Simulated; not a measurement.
# Na3W: candidate structures, part 2 of 3

Aim: relax 2 candidate structures of Na3W by the same steps and rank them by energy.

DFT PBE, scalar-relativistic, plane waves, PAW.

### 5 Variant: ecutwfc 250 eV, hubbard.sites [{species: W, l: d, u_eff: 5.0}], hubbard.double_counting fll

File input.yaml:

```yaml
crystal:
  lattice:
    - [4.6064665544, 0.0, 0.0]
    - [0.0, 4.6064665544, 0.0]
    - [0.0, 0.0, 4.6064665544]
  atoms:
    - { symbol: Na, position: [0.0, 0.5, 0.5] }
    - { symbol: Na, position: [0.5, 0.0, 0.5] }
    - { symbol: Na, position: [0.5, 0.5, 0.0] }
    - { symbol: W, position: [0.0, 0.0, 0.0] }
basis:
  ecutwfc: "250 eV"
kpoints:
  mp_grid: { grid: [10, 10, 10] }
hamiltonian:
  xc: pbe
  hubbard: { sites: [{ species: W, l: d, u_eff: 5.0 }], double_counting: fll }
scf:
  occupations: { method: gaussian, width: 0.1 }
output:
  forces: true
  eigenvalues: true
  stress: true
```

Command:

```console
dft run input.yaml --threads 1 --pin off --max-ram 2560MiB --backend cpu --events-out ev --progress --plain --runs-dir out
```

The program printed (excerpt; [...] marks lines left out):

```text
Warning: basis.ecutwfc = 250 eV is below the records' recommended 420 eV, and the density's cutoff is lower with it unless basis.ecutrho_ratio is high enough to keep the records' density cutoff: compare with a run at a higher cutoff
Warning: RAYON_NUM_THREADS=1 ignored (pool sized by the plan → 1); use --threads N
Na: projections on atomic orbitals take those of the free atom [He] 2s2 2p6 3s1, of charge +0.00 (hamiltonian.pseudopotentials.projection_atoms); the dataset's partial waves leave at most 1.8e-8 of an orbital's norm unspanned inside its sphere
[...]
Entropy (-TS):   -0.021526 eV (-5.381 meV/atom)
Fermi energy:    6.419141 eV
[...]
--- Forces (eV/Å), atoms counted from 1 ---
  atom   1  Na     0.00000000     0.00000000     0.00000000
  atom   2  Na     0.00000000    -0.00000000    -0.00000000
  atom   3  Na     0.00000000    -0.00000000     0.00000000
  atom   4  W     -0.00000000    -0.00000000    -0.00000000
[...]
--- Stress (GPa, compression-positive) ---
        6.154930      -0.000000       0.000000
       -0.000000       6.154930       0.000000
       -0.000000       0.000000       6.154930
  P = ⅓ Tr σ = 6.1549 GPa (61.549 kbar)
--- Band table (eV; the first three rows and the last of 56) ---
[...]
Occupation matrices written to <dir>
```

Run time: 7.5 s. Hardware: 1 thread of Arm Neoverse V1, shared host; peak memory 0.36 GiB.

| run | ending | energy change | pressure (GPa) | gap (eV) | force (eV/Å) | cycles | time |
| --- | --- | --- | --- | --- | --- | --- | --- |
| step 4 | converged | 0 | 0.0 | 0.00 | 0.00 | - | 30 s |
| variant | converged | +1.47 eV/atom (U changed: no physical gain or loss) | 6.2 | 0.00 | 0.00 | 13 | 7.5 s |

Changing the cutoff and Hubbard U moves the energy by +1.47 eV/atom, and the pressure goes from 0.0 to 6.2 GPa. The U term adds an energy of its own, so the shift says nothing about which run is better. The log warns that the cutoff is under what these potentials recommend, so the shift holds truncation error.

### 6 Candidate B: TiAl3 (D0_22) type (I4/mmm, No. 139)

The structure is tetragonal, space group I4/mmm (No. 139). The conventional cell has a = 4.127 Å, b = 4.127 Å, c = 9.218 Å, α = 90.00°, β = 90.00°, γ = 90.00°. Na (site symmetry 4/mmm) is surrounded by 4 W at 2.92 Å and 8 Na at 3.09 Å. Around Na (site symmetry -4m2) lie 8 Na at 2.92 to 3.09 Å and 4 W at 3.09 Å. Around W (site symmetry 4/mmm) lie 12 Na at 2.92 to 3.09 Å.

```
Na W
1.0
    -2.06332    2.06332    4.60899
     2.06332   -2.06332    4.60899
     2.06332    2.06332   -4.60899
Na W
3 1
Cartesian
  0.0000 0.0000 4.6090
  2.0633 0.0000 2.3045
  0.0000 2.0633 2.3045
  0.0000 0.0000 0.0000
```

### 7 Probe: one point at the start (candidate B)

File input.yaml:

```yaml
crystal:
  lattice:
    - [-2.0633249494, 2.0633249494, 4.6089856013]
    - [2.0633249494, -2.0633249494, 4.6089856013]
    - [2.0633249494, 2.0633249494, -4.6089856013]
  atoms:
    - { symbol: Na, position: [0.5, 0.5, 0.0] }
    - { symbol: Na, position: [0.25, 0.75, 0.5] }
    - { symbol: Na, position: [0.75, 0.25, 0.5] }
    - { symbol: W, position: [0.0, 0.0, 0.0] }
basis:
  ecutwfc: 420
kpoints:
  mp_grid: { grid: [6, 6, 6] }
hamiltonian:
  xc: pbe
scf:
  occupations: { method: gaussian, width: 0.1 }
  lower_state_search: "off"
output:
  forces: true
  stress: true
  eigenvalues: true
```

Command:

```console
dft run input.yaml --threads 1 --pin off --max-ram 2560MiB --backend cpu --events-out ev --progress --plain --runs-dir out
```

The program printed (excerpt; [...] marks lines left out):

```text
[...]
SCF converged after 8 iterations
Free energy (F): -14837.125810 eV
[...]
E sigma→0 (E₀):  -14837.096494 eV
Entropy (-TS):   -0.058633 eV (-14.658 meV/atom)
Fermi energy:    7.732790 eV
[...]
--- Forces (eV/Å), atoms counted from 1 ---
  atom   1  Na     0.00000000     0.00000000     0.00000000
  atom   2  Na     0.00000000     0.00000000     0.00000000
  atom   3  Na    -0.00000000    -0.00000000    -0.00000000
  atom   4  W      0.00000000     0.00000000    -0.00000000
[...]
--- Stress (GPa, compression-positive) ---
        8.071229      -0.000000      -0.000000
       -0.000000       8.071229       0.000000
       -0.000000       0.000000      10.957726
  P = ⅓ Tr σ = 9.0334 GPa (90.334 kbar)
--- Band table (eV; the first three rows and the last of 30) ---
[... band rows left out ...]
[...]
```

Run time: 3.8 s. Hardware: 1 thread of Arm Neoverse V1, shared host; peak memory 0.37 GiB.

Read-out: pressure 9.0 GPa, largest force 0.00 eV/Å, gap on this mesh none (metal). Stress or forces are large, so a loose relaxation on a coarse mesh comes first.

### 8 Coarse relaxation (candidate B)

Changes to input.yaml since step 7:

```diff
@@ -23 +23,6 @@
   eigenvalues: true
+relax:
+  adjacent_minimum: "off"
+  f_tol: 0.04
+  max_steps: 70
+  cell: { stress_tol: 0.4 }
```

Command:

```console
dft run input.yaml --threads 1 --pin off --max-ram 2560MiB --backend cpu --events-out ev --progress --plain --runs-dir out
```

The program printed:

```text
Warning: RAYON_NUM_THREADS=1 ignored (pool sized by the plan → 1); use --threads N
[... 9 set-up lines as earlier in the session ...]
Crystal: 4 atoms, lattice volume = 78.488 Å³
Basis set: ecut = 420 eV, 1555 PW (Γ), exchange–correlation on 80×80×80 points (8 copies of the dense FFT grid, shifted against one another)
Bands: 25, of which v1, the nominal top of the filled ones, is band 21 counted from 1 (20 counted from 0)
Symmetry: 16 space group operations
Space group: I4/mmm (ITA 139), of the structure as read, at distance tolerance 4.3e-5 Å
k-points: 30 of 216
[... 8 set-up lines as earlier in the session ...]
SCF iter   1: F=—  HF=-14837.138837 eV  |F-HF|=—  |Δ(HF+E_count)|=         —  Δρ=8.20e-3  dr2=7.34e-2  ethr=1.77e-3  ⟨swp⟩=5.3  Hψ=2823  notcnv=0
preconditioner: auto → Kerker (q_TF=auto, 2.448 Å⁻¹)  [metal: Δε(μ)=0.018 eV  Ē_g=2.977 eV  σ=0.100 eV  W_gap=0.10  n_scr=14 (ndim 8)  ℏωp=12.6 eV  f_vac=0.000  D(μ)=10.83/eV (n_scr^D=154)]
SCF iter   2: F=—  HF=-14837.127518 eV  |F-HF|=—  |Δ(HF+E_count)|=   1.13e-2  Δρ=2.82e-3  dr2=8.66e-3  ethr=1.79e-4  ⟨swp⟩=1.0  Hψ=991  notcnv=0
SCF iter   3: F=—  HF=-14837.126621 eV  |F-HF|=—  |Δ(HF+E_count)|=   8.96e-4  Δρ=1.64e-3  dr2=3.40e-3  ethr=2.11e-5  ⟨swp⟩=1.0  Hψ=749  notcnv=0
SCF iter   4: F=—  HF=-14837.125859 eV  |F-HF|=—  |Δ(HF+E_count)|=   7.62e-4  Δρ=3.65e-4  dr2=1.70e-4  ethr=8.29e-6  ⟨swp⟩=2.0  Hψ=873  notcnv=0
SCF iter   5: F=—  HF=-14837.125817 eV  |F-HF|=—  |Δ(HF+E_count)|=   4.18e-5  Δρ=1.56e-4  dr2=3.64e-5  ethr=4.14e-7  ⟨swp⟩=2.0  Hψ=879  notcnv=0
SCF iter   6: F=—  HF=-14837.125810 eV  |F-HF|=—  |Δ(HF+E_count)|=   7.01e-6  Δρ=5.91e-5  dr2=4.05e-6  ethr=8.88e-8  ⟨swp⟩=2.0  Hψ=889  notcnv=0
SCF iter   7: F=—  HF=-14837.125810 eV  |F-HF|=—  |Δ(HF+E_count)|=   4.66e-7  Δρ=1.45e-5  dr2=1.74e-7  ethr=9.87e-9  ⟨swp⟩=2.0  Hψ=959  notcnv=0
SCF iter   8: F=-14837.125810 eV  HF=-14837.125810 eV  |F-HF|=1.25e-8  |Δ(HF+E_count)|=   4.85e-9  Δρ=5.46e-6  dr2=1.55e-8  ethr=2.44e-10  ⟨swp⟩=4.7  Hψ=2663  notcnv=0
SCF 1 converged in 8 iterations: F = -14837.125810 eV  dr2 = 1.55e-8
relax step   1: F+E_penalty+E_count = -14837.12581000 eV  Δ(F+E_penalty+E_count) = +0.000e0 eV  max|allowed force component| = 1.735e-18 eV/Å  Δτ_max = 0.0000 Å  P = +9.033 GPa  Ω = 78.488 Å³  (8 SCF iters, dr2 threshold 1.00e-7 eV, accepted)
Crystal: 4 atoms, lattice volume = 87.553 Å³
Basis set: ecut = 420 eV, 1705 PW (Γ), exchange–correlation on 80×80×80 points (8 copies of the dense FFT grid, shifted against one another)
[... 2 set-up lines as earlier in the session ...]
iter 1 solved again at ethr=1.15e-4 eV; its pass at ethr=3.10e-3 eV (dr2=4.70e-2 eV) is discarded
SCF iter   1: F=—  HF=-14837.491737 eV  |F-HF|=—  |Δ(HF+E_count)|=         —  Δρ=5.44e-3  dr2=4.96e-2  ethr=1.15e-4  ⟨swp⟩=1.0  Hψ=3633  notcnv=0
preconditioner: auto → Kerker (q_TF=auto, 2.404 Å⁻¹)  [metal: Δε(μ)=0.001 eV  Ē_g=2.717 eV  σ=0.100 eV  W_gap=0.01  n_scr=14 (ndim 8)  ℏωp=11.9 eV  f_vac=0.000  D(μ)=12.96/eV (n_scr^D=202)]
SCF iter   2: F=—  HF=-14837.483796 eV  |F-HF|=—  |Δ(HF+E_count)|=   7.94e-3  Δρ=1.31e-3  dr2=1.04e-3  ethr=1.15e-4  ⟨swp⟩=2.0  Hψ=851  notcnv=0
SCF iter   3: F=—  HF=-14837.483848 eV  |F-HF|=—  |Δ(HF+E_count)|=   5.25e-5  Δρ=7.34e-4  dr2=4.22e-4  ethr=2.54e-6  ⟨swp⟩=1.6  Hψ=769  notcnv=0
SCF iter   4: F=—  HF=-14837.483895 eV  |F-HF|=—  |Δ(HF+E_count)|=   4.73e-5  Δρ=3.57e-4  dr2=8.31e-5  ethr=1.03e-6  ⟨swp⟩=2.0  Hψ=1214  notcnv=0
SCF iter   5: F=—  HF=-14837.483896 eV  |F-HF|=—  |Δ(HF+E_count)|=   6.32e-7  Δρ=9.64e-5  dr2=1.50e-5  ethr=2.03e-7  ⟨swp⟩=1.4  Hψ=773  notcnv=0
SCF iter   6: F=—  HF=-14837.483894 eV  |F-HF|=—  |Δ(HF+E_count)|=   1.70e-6  Δρ=2.92e-5  dr2=1.31e-6  ethr=3.65e-8  ⟨swp⟩=2.0  Hψ=818  notcnv=0
SCF iter   7: F=-14837.483894 eV  HF=-14837.483894 eV  |F-HF|=8.92e-8  |Δ(HF+E_count)|=   2.88e-7  Δρ=1.23e-5  dr2=9.52e-8  ethr=9.76e-10  ⟨swp⟩=5.2  Hψ=2875  notcnv=0
SCF 2 converged in 7 iterations: F = -14837.483894 eV  dr2 = 9.52e-8
relax step   2: F+E_penalty+E_count = -14837.48389402 eV  Δ(F+E_penalty+E_count) = -3.581e-1 eV  max|allowed force component| = 9.565e-30 eV/Å  Δτ_max = 0.0000 Å  P = +3.632 GPa  Ω = 87.553 Å³  energy of the carried Pulay correction = -7.367e-4 eV  (7 SCF iters, dr2 threshold 4.00e-7 eV, accepted)
Crystal: 4 atoms, lattice volume = 94.876 Å³
Basis set: ecut = 420 eV, 1849 PW (Γ), exchange–correlation on 80×80×80 points (8 copies of the dense FFT grid, shifted against one another)
iter 1 solved again at ethr=1.20e-4 eV; its pass at ethr=3.10e-3 eV (dr2=4.92e-2 eV) is discarded
SCF iter   1: F=—  HF=-14837.595635 eV  |F-HF|=—  |Δ(HF+E_count)|=         —  Δρ=4.80e-3  dr2=5.12e-2  ethr=1.20e-4  ⟨swp⟩=1.0  Hψ=3625  notcnv=0
preconditioner: auto → Kerker (q_TF=auto, 2.372 Å⁻¹)  [metal: Δε(μ)=0.004 eV  Ē_g=2.556 eV  σ=0.100 eV  W_gap=0.02  n_scr=22 (ndim 8)  ℏωp=11.4 eV  f_vac=0.000  D(μ)=13.39/eV (n_scr^D=204)]
SCF iter   2: F=—  HF=-14837.589776 eV  |F-HF|=—  |Δ(HF+E_count)|=   5.86e-3  Δρ=2.34e-3  dr2=1.36e-2  ethr=1.20e-4  ⟨swp⟩=1.2  Hψ=757  notcnv=0
SCF iter   3: F=—  HF=-14837.587835 eV  |F-HF|=—  |Δ(HF+E_count)|=   1.94e-3  Δρ=7.53e-4  dr2=7.34e-4  ethr=3.32e-5  ⟨swp⟩=2.0  Hψ=852  notcnv=0
SCF iter   4: F=—  HF=-14837.587739 eV  |F-HF|=—  |Δ(HF+E_count)|=   9.55e-5  Δρ=2.88e-4  dr2=7.94e-5  ethr=1.79e-6  ⟨swp⟩=1.6  Hψ=777  notcnv=0
SCF iter   5: F=—  HF=-14837.587730 eV  |F-HF|=—  |Δ(HF+E_count)|=   9.27e-6  Δρ=8.62e-5  dr2=1.23e-5  ethr=1.94e-7  ⟨swp⟩=2.5  Hψ=1149  notcnv=0
SCF iter   6: F=—  HF=-14837.587728 eV  |F-HF|=—  |Δ(HF+E_count)|=   2.32e-6  Δρ=3.07e-5  dr2=1.65e-6  ethr=2.99e-8  ⟨swp⟩=2.0  Hψ=874  notcnv=0
SCF iter   7: F=-14837.587727 eV  HF=-14837.587728 eV  |F-HF|=1.65e-7  |Δ(HF+E_count)|=   2.73e-7  Δρ=1.03e-5  dr2=2.63e-7  ethr=9.76e-10  ⟨swp⟩=5.1  Hψ=2889  notcnv=0
SCF 3 converged in 7 iterations: F = -14837.587727 eV  dr2 = 2.63e-7
relax step   3: F+E_penalty+E_count = -14837.58772739 eV  Δ(F+E_penalty+E_count) = -1.038e-1 eV  max|allowed force component| = 2.711e-20 eV/Å  Δτ_max = 0.0000 Å  P = +0.802 GPa  Ω = 94.876 Å³  energy of the carried Pulay correction = -1.275e-3 eV  (7 SCF iters, dr2 threshold 4.00e-7 eV, accepted)
Crystal: 4 atoms, lattice volume = 97.191 Å³
Basis set: ecut = 420 eV, 1921 PW (Γ), exchange–correlation on 80×80×80 points (8 copies of the dense FFT grid, shifted against one another)
iter 1 solved again at ethr=1.32e-5 eV; its pass at ethr=3.10e-3 eV (dr2=5.41e-3 eV) is discarded
SCF iter   1: F=—  HF=-14837.595994 eV  |F-HF|=—  |Δ(HF+E_count)|=         —  Δρ=1.52e-3  dr2=5.61e-3  ethr=1.32e-5  ⟨swp⟩=1.7  Hψ=3507  notcnv=0
preconditioner: auto → Kerker (q_TF=auto, 2.363 Å⁻¹)  [metal: Δε(μ)=0.004 eV  Ē_g=2.508 eV  σ=0.100 eV  W_gap=0.02  n_scr=22 (ndim 8)  ℏωp=11.3 eV  f_vac=0.000  D(μ)=13.18/eV (n_scr^D=204)]
SCF iter   2: F=—  HF=-14837.595362 eV  |F-HF|=—  |Δ(HF+E_count)|=   6.32e-4  Δρ=7.58e-4  dr2=1.56e-3  ethr=1.32e-5  ⟨swp⟩=1.2  Hψ=760  notcnv=0
SCF iter   3: F=—  HF=-14837.595132 eV  |F-HF|=—  |Δ(HF+E_count)|=   2.31e-4  Δρ=1.31e-4  dr2=3.45e-5  ethr=3.81e-6  ⟨swp⟩=2.0  Hψ=854  notcnv=0
SCF iter   4: F=—  HF=-14837.595121 eV  |F-HF|=—  |Δ(HF+E_count)|=   1.05e-5  Δρ=9.75e-5  dr2=8.11e-6  ethr=8.42e-8  ⟨swp⟩=2.1  Hψ=927  notcnv=0
SCF iter   5: F=—  HF=-14837.595120 eV  |F-HF|=—  |Δ(HF+E_count)|=   1.54e-6  Δρ=4.11e-5  dr2=2.08e-6  ethr=1.98e-8  ⟨swp⟩=2.0  Hψ=892  notcnv=0
SCF iter   6: F=-14837.595119 eV  HF=-14837.595119 eV  |F-HF|=7.38e-8  |Δ(HF+E_count)|=   3.38e-7  Δρ=1.18e-5  dr2=2.13e-7  ethr=9.76e-10  ⟨swp⟩=3.1  Hψ=2498  notcnv=0
SCF 4 converged in 6 iterations: F = -14837.595119 eV  dr2 = 2.13e-7
relax step   4: F+E_penalty+E_count = -14837.59511919 eV  Δ(F+E_penalty+E_count) = -7.392e-3 eV  max|allowed force component| = 1.626e-19 eV/Å  Δτ_max = 0.0000 Å  P = +0.081 GPa  Ω = 97.191 Å³  energy of the carried Pulay correction = -1.435e-3 eV  (6 SCF iters, dr2 threshold 4.00e-7 eV, accepted)
[... 1 set-up line as earlier in the session ...]
iter 1 solved again at ethr=7.32e-8 eV; its pass at ethr=3.10e-3 eV (dr2=3.00e-5 eV) is discarded
SCF iter   1: F=—  HF=-14837.593923 eV  |F-HF|=—  |Δ(HF+E_count)|=         —  Δρ=7.93e-4  dr2=2.44e-5  ethr=7.32e-8  ⟨swp⟩=3.0  Hψ=4607  notcnv=0
preconditioner: auto → Kerker (q_TF=auto, 2.363 Å⁻¹)  [metal: Δε(μ)=0.005 eV  Ē_g=2.509 eV  σ=0.100 eV  W_gap=0.03  n_scr=22 (ndim 8)  ℏωp=11.3 eV  f_vac=0.000  D(μ)=13.04/eV (n_scr^D=202)]
SCF iter   2: F=—  HF=-14837.598001 eV  |F-HF|=—  |Δ(HF+E_count)|=   4.08e-3  Δρ=3.98e-4  dr2=5.52e-6  ethr=5.96e-8  ⟨swp⟩=2.0  Hψ=1333  notcnv=0
SCF iter   3: F=—  HF=-14837.599225 eV  |F-HF|=—  |Δ(HF+E_count)|=   1.22e-3  Δρ=9.56e-5  dr2=5.48e-7  ethr=1.35e-8  ⟨swp⟩=2.0  Hψ=1345  notcnv=0
SCF iter   4: F=—  HF=-14837.599285 eV  |F-HF|=—  |Δ(HF+E_count)|=   5.94e-5  Δρ=1.09e-5  dr2=1.57e-7  ethr=1.34e-9  ⟨swp⟩=2.0  Hψ=1349  notcnv=0
SCF iter   5: F=—  HF=-14837.599285 eV  |F-HF|=—  |Δ(HF+E_count)|=  2.55e-10  Δρ=5.06e-6  dr2=4.02e-8  ethr=3.83e-10  ⟨swp⟩=1.0  Hψ=750  notcnv=0
SCF iter   6: F=—  HF=-14837.599285 eV  |F-HF|=—  |Δ(HF+E_count)|=   8.25e-9  Δρ=1.55e-6  dr2=8.76e-9  ethr=9.80e-11  ⟨swp⟩=2.0  Hψ=809  notcnv=0
SCF iter   7: F=-14837.599285 eV  HF=-14837.599285 eV  |F-HF|=1.66e-10  |Δ(HF+E_count)|=   2.72e-9  Δρ=4.67e-7  dr2=3.64e-10  ethr=6.24e-12  ⟨swp⟩=4.4  Hψ=2290  notcnv=0
SCF 5 converged in 7 iterations: F = -14837.599285 eV  dr2 = 3.64e-10
relax step   5: F+E_penalty+E_count = -14837.59928455 eV  Δ(F+E_penalty+E_count) = -4.165e-3 eV  max|allowed force component| = 1.626e-19 eV/Å  Δτ_max = 0.0000 Å  P = +0.184 GPa  Ω = 97.191 Å³  stress off target by 3.81e-1 GPa  SCF on the basis re-selected at this cell (its energy is not comparable with the rows above)  (7 SCF iters)
basis re-selected at this cell: Δ(F+E_penalty+E_count) = -4.165e-3 eV, ΔP = +0.103 GPa vs the last step (what re-selecting the basis moved, of the pressure what is left beyond the Pulay correction that the steps carried, after the strain that the cell walked since its last selection, with what the two solves' SCF thresholds leave and, on support functions, any second-order correction that the steps lacked; it is no measure of the basis error at this ecutwfc). This SCF's stress stands 3.81e-1 GPa from its target on what of the cell is left free (relax.cell.stress_tol is 4.00e-1 GPa) and its largest allowed force component is 1.63e-19 eV/Å (relax.f_tol is 4.00e-2 eV/Å): within both
SCF converged after 7 iterations
Free energy (F): -14837.599285 eV
Harris-Foulkes:  -14837.599285 eV  (|F-HF|=1.66e-10)
Internal energy: -14837.534088 eV  (E = F + TS)
E sigma→0 (E₀):  -14837.566686 eV
Entropy (-TS):   -0.065196 eV (-16.299 meV/atom)
Fermi energy:    5.689802 eV
--- Per-component energies (eV) ---
  E_band       = -890.973858
  E_kinetic    = 805.587860
  E_local      = -4946.119739  (includes V_loc(G=0)·N_el)
  E_nonlocal   = 352.383838
  E_hartree    = 1761.287559
  E_xc         = -377.530751
  E_vxc        = -380.728043  (∫ρ·V_xc dr)
  E_paw        = -9352.537512  (= ΣΔE_a)
  E_vpaw       = -244.672687  (= ΣTr[D̂ρ^β])
  E_aug_tail   = -0.000150  (compensation charges beyond the density's cutoff)
  E_ewald      = -3080.605193
  E_smearing   = -0.065196  (= −TS)
  E_closure    = 0.000000  (closes the sum)
  Σ components = -14837.599285   (vs F -14837.599285, Δ=0.00e0)
--- Forces (eV/Å), atoms counted from 1 ---
  atom   1  Na     0.00000000    -0.00000000     0.00000000
  atom   2  Na    -0.00000000     0.00000000     0.00000000
  atom   3  Na    -0.00000000     0.00000000     0.00000000
  atom   4  W     -0.00000000     0.00000000     0.00000000
  max |Σ_I F_I| component: 2.17e-19 eV/Å
--- Stress (GPa, compression-positive) ---
        0.084925       0.000000      -0.000000
        0.000000       0.084925      -0.000000
        0.000000       0.000000       0.380745
  P = ⅓ Tr σ = 0.1835 GPa (1.835 kbar)
--- Band table (eV; the first three rows and the last of 30) ---
  k-point 0: bands = ["-68.0591", "-46.3333", "-46.3169", "-45.8002", "-32.3163", "-32.3163", "-32.1899", "-18.3299", "-18.3299", "-18.2318", "-18.2247", "-18.2247", "-18.1994", "-17.7617", "-17.7233", "-17.7233", "1.0848", "4.9502", "4.9923", "5.7947", "5.7947", "6.0265", "7.1675", "9.2497", "10.2218"]
  k-point 1: bands = ["-68.0591", "-46.3312", "-46.3189", "-45.8002", "-32.3172", "-32.3170", "-32.1897", "-18.3348", "-18.3010", "-18.2558", "-18.2272", "-18.2220", "-18.2034", "-17.7622", "-17.7260", "-17.7237", "1.5673", "5.1313", "5.2250", "5.5609", "5.5669", "5.7783", "7.6253", "8.4850", "9.4013"]
  k-point 2: bands = ["-68.0590", "-46.3271", "-46.3230", "-45.8001", "-32.3190", "-32.3188", "-32.1895", "-18.3445", "-18.3176", "-18.2429", "-18.2179", "-18.2165", "-18.2113", "-17.7631", "-17.7280", "-17.7246", "2.8997", "5.1165", "5.1268", "5.4308", "5.6952", "5.6976", "7.3751", "7.4641", "8.0220"]
  k-point 29: bands = ["-68.0591", "-46.3333", "-46.3169", "-45.8002", "-32.3163", "-32.3163", "-32.1898", "-18.3303", "-18.3303", "-18.2297", "-18.2245", "-18.2245", "-18.1988", "-17.7662", "-17.7228", "-17.7228", "2.0373", "3.5493", "4.8657", "5.5660", "5.9574", "5.9574", "6.0481", "9.2676", "9.2676"]
--- Relaxed structure (4 steps of the walk, 4 accepted, 1 SCFs on fresh bases) ---
  F+E_penalty+E_count = -14837.59928455 eV   max|allowed force component| = 1.626e-19 eV/Å   (the final SCF, on the basis selected at the relaxed cell)
  cell:  # Å, volume = 97.1907 Å³
    - [-2.1825281796790104, 2.1825281796790104, 5.100876181659512]
    - [2.1825281796790104, -2.1825281796790104, 5.100876181659512]
    - [2.1825281796790104, 2.1825281796790104, -5.100876181659512]
  atoms:
    - { symbol: Na, position: [0.5, 0.5, 3.8016224277524754e-33] }
    - { symbol: Na, position: [0.25, 0.75, 0.5] }
    - { symbol: Na, position: [0.75, 0.25, 0.5] }
    - { symbol: W, position: [-3.9557497656503996e-36, -3.772781611850664e-33, -3.776892938486374e-33] }
```

It took 22 s on 1 thread of Arm Neoverse V1, shared host; peak memory 0.39 GiB.

The steps of the relaxation:

```csv
step,E - E(step 1) (eV/cell),largest force component (eV/Å),pressure (GPa),volume (Å³)
1,0.0000,0.0000,9.03,78.49
2,-0.3581,0.0000,3.63,87.55
3,-0.4619,0.0000,0.80,94.88
4,-0.4693,0.0000,0.08,97.19
5,-0.4735,0.0000,0.18,97.19
```

Step 1 is the start. Step 5 repeats the geometry before it on a plane-wave basis chosen anew for that cell, so its energy need not be comparable with the rows above.

Lengths and angles in the start's conventional setting:

|  | before | after | change |
| --- | --- | --- | --- |
| a (Å) | 4.127 | 4.365 | +5.8 % |
| b (Å) | 4.127 | 4.365 | +5.8 % |
| c (Å) | 9.218 | 10.202 | +10.7 % |
| volume (Å³/atom) | 19.62 | 24.30 | +23.8 % |
| shortest distance (Å) | 2.918 | 3.087 | +5.8 % |
| space group (0.01 Å) | I4/mmm | I4/mmm | same |

The run keeps the 16 symmetry operations of the start, so it could not have lowered the symmetry.

(Continued in part 3 of 3.)
